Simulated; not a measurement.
**Ba (Im-3m): test of the smearing width from a Python script**

How much does the smearing width move the energy of Ba (Im-3m)? A script is to give a test of the smearing width; the system is Ba (Im-3m).

The COD entry's cell or inner coordinates are ideal or old and differ from later refinements, so a difference from it is no clean test against experiment.

Program: an electronic-structure code, driven from Python. Level of theory: DFT PBE, plane waves, PAW. These are calculated values, not measurements.

## (1) The structure

The structure is cubic, space group Im-3m (No. 229). The conventional cell has a = 5.013 Å, b = 5.013 Å, c = 5.013 Å, α = 90.00°, β = 90.00°, γ = 90.00°. Ba (site symmetry m-3m) has 8 Ba at 4.34 Å as nearest neighbours.

No structure file is read: the coordinates are typed or built in the script.

## (2) The code

Contents of ba.py:

```python
# -*- coding: utf-8 -*-
'''How the energy of Ba depends on the smearing.'''

import warnings

import dft as az
import matplotlib.pyplot as plt


def main():
    warnings.simplefilter('ignore', az.DeckWarning)

    cell = (
        az.Lattice.of((-2.5065, 2.5065, 2.5065), (2.5065, -2.5065, 2.5065), (2.5065, 2.5065, -2.5065))
        .atom('Ba', (0.0, 0.0, 0.0))
    )

    job = cell.calculation()
    job = job.functional(az.Functional.PBE)
    job = job.basis(320).pseudopotentials('paw')
    job = job.kpoints(spacing=0.29)
    job = job.mixing('broyden')
    job = job.stress()

    rows = []
    for value in [0.5, 0.3, 0.2, 0.1]:
        report = job.occupations('fermi_dirac', width=value).run(threads=1).report
        rows.append((value, report['free_energy_ev'] / len(report['lattice']['sites']), report['n_iterations'], sum(report['stress_gpa'][i][i] for i in range(3)) / 3, report['n_kpoints']))

    print('  width (eV)   F/atom (eV)    iterations       P (GPa)      k-points')
    for row in rows:
        print(f'{str(row[0]):>12s}  {row[1]:12.5f}  {row[2]:12d}  {row[3]:12.3f}  {row[4]:12d}')

    # differences from the last row
    for row in rows[:-1]:
        shift = 1000 * (row[1] - rows[-1][1])
        print(f'{row[0]}: {shift:+.2f} meV/atom' + ('  (within 2 meV)' if abs(shift) < 2 else ''))
    plt.figure(figsize=(4.5, 3))
    plt.plot([str(row[0]) for row in rows], [1000 * (row[1] - rows[-1][1]) for row in rows], 'o-')
    plt.xlabel('width (eV)')
    plt.ylabel('F - F(last) (meV/atom)')
    plt.tight_layout()
    plt.savefig('smear.png', dpi=100)


if __name__ == '__main__':
    main()
```

## (3) The calls as engine input

The engine receives this input (first run):

```yaml
crystal:
  lattice:
    - [-2.5065, 2.5065, 2.5065]
    - [2.5065, -2.5065, 2.5065]
    - [2.5065, 2.5065, -2.5065]
  atoms:
    - { symbol: Ba, position: [0.0, 0.0, 0.0] }
basis:
  ecutwfc: 320.0
kpoints:
  mp_grid:
    kspacing: 0.29
hamiltonian:
  xc: pbe
  pseudopotentials:
    kind: paw
scf:
  mixing:
    algorithm: broyden
  occupations:
    method: fermi_dirac
    width: 0.5
output:
  stress: true
```

## (4) Launch

Launch:

```bash
$ python ba.py
```

The log of the run:

```text
  width (eV)   F/atom (eV)    iterations       P (GPa)      k-points
         0.5   -5950.20635             6         0.700            20
         0.3   -5949.77321             5         0.365            20
         0.2   -5949.63285             5         0.188            20
         0.1   -5949.55607             5         0.080            20
0.5: -650.28 meV/atom
0.3: -217.14 meV/atom
0.2: -76.78 meV/atom
```

Wall time 3.9 s (1 thread of Arm Neoverse V1, shared host); peak memory 0.37 GiB.

## (5) What changed from run to run

The engine's inputs for the other runs:

Run 2, against run 1:

```diff
@@ -22 +22 @@
-    width: 0.5
+    width: 0.3
```

Run 3, against run 1:

```diff
@@ -22 +22 @@
-    width: 0.5
+    width: 0.2
```

Run 4, against run 1:

```diff
@@ -22 +22 @@
-    width: 0.5
+    width: 0.1
```

## (6) The runs side by side

From the records of these 4 runs:

```csv
run,width (eV),energy from run 4 (meV/atom),the same at zero width (meV/atom),pressure (GPa),SCF cycles,CPU time (s)
1,0.5,-650.28,-31.79,0.70,6,0.71
2,0.3,-217.14,13.63,0.37,5,0.57
3,0.2,-76.78,8.39,0.19,5,0.57
4,0.1,0.00,0.00,0.08,5,0.57
```

Energies are free energies F = E - TS of the smeared occupations. 

## (7) Outcome

```
                              quantity            value
                         runs compared                4
       last run but one, from the last  -76.78 meV/atom
within 5 meV/atom of the last run from   no earlier run
```

**Reading.** Runs 1, 2, 3, 4: each has a cutoff under the recommended one, so what rests on them isn't a property of the system. Going from 0.1 to 0.5 eV changes F by -650.3 meV an atom. With this scheme F falls roughly as the square of the width; the report's estimate for zero width (energy_sigma0_ev) moves by only -31.8 meV. The pressure moves from 0.08 to 0.70 GPa. Notes:
- The cutoff lies under the one recommended for these potentials.
- Under the recommended cutoff a pressure can be off by several GPa, even in sign.
- The mesh is modest for a metal, so energies can be off by several to tens of meV an atom and pressures by half a GPa or more; differences at equal mesh fare better.
- A Fermi-Dirac width this large means warm electrons, whose thermal share enters the free energy.
- Of the deposited cell: the entry's cell lengths or inner coordinates differ somewhat from later room-temperature determinations.
- The narrowest width needs the finest mesh, so the last row is no converged reference.
- Pressure is positive in compression.
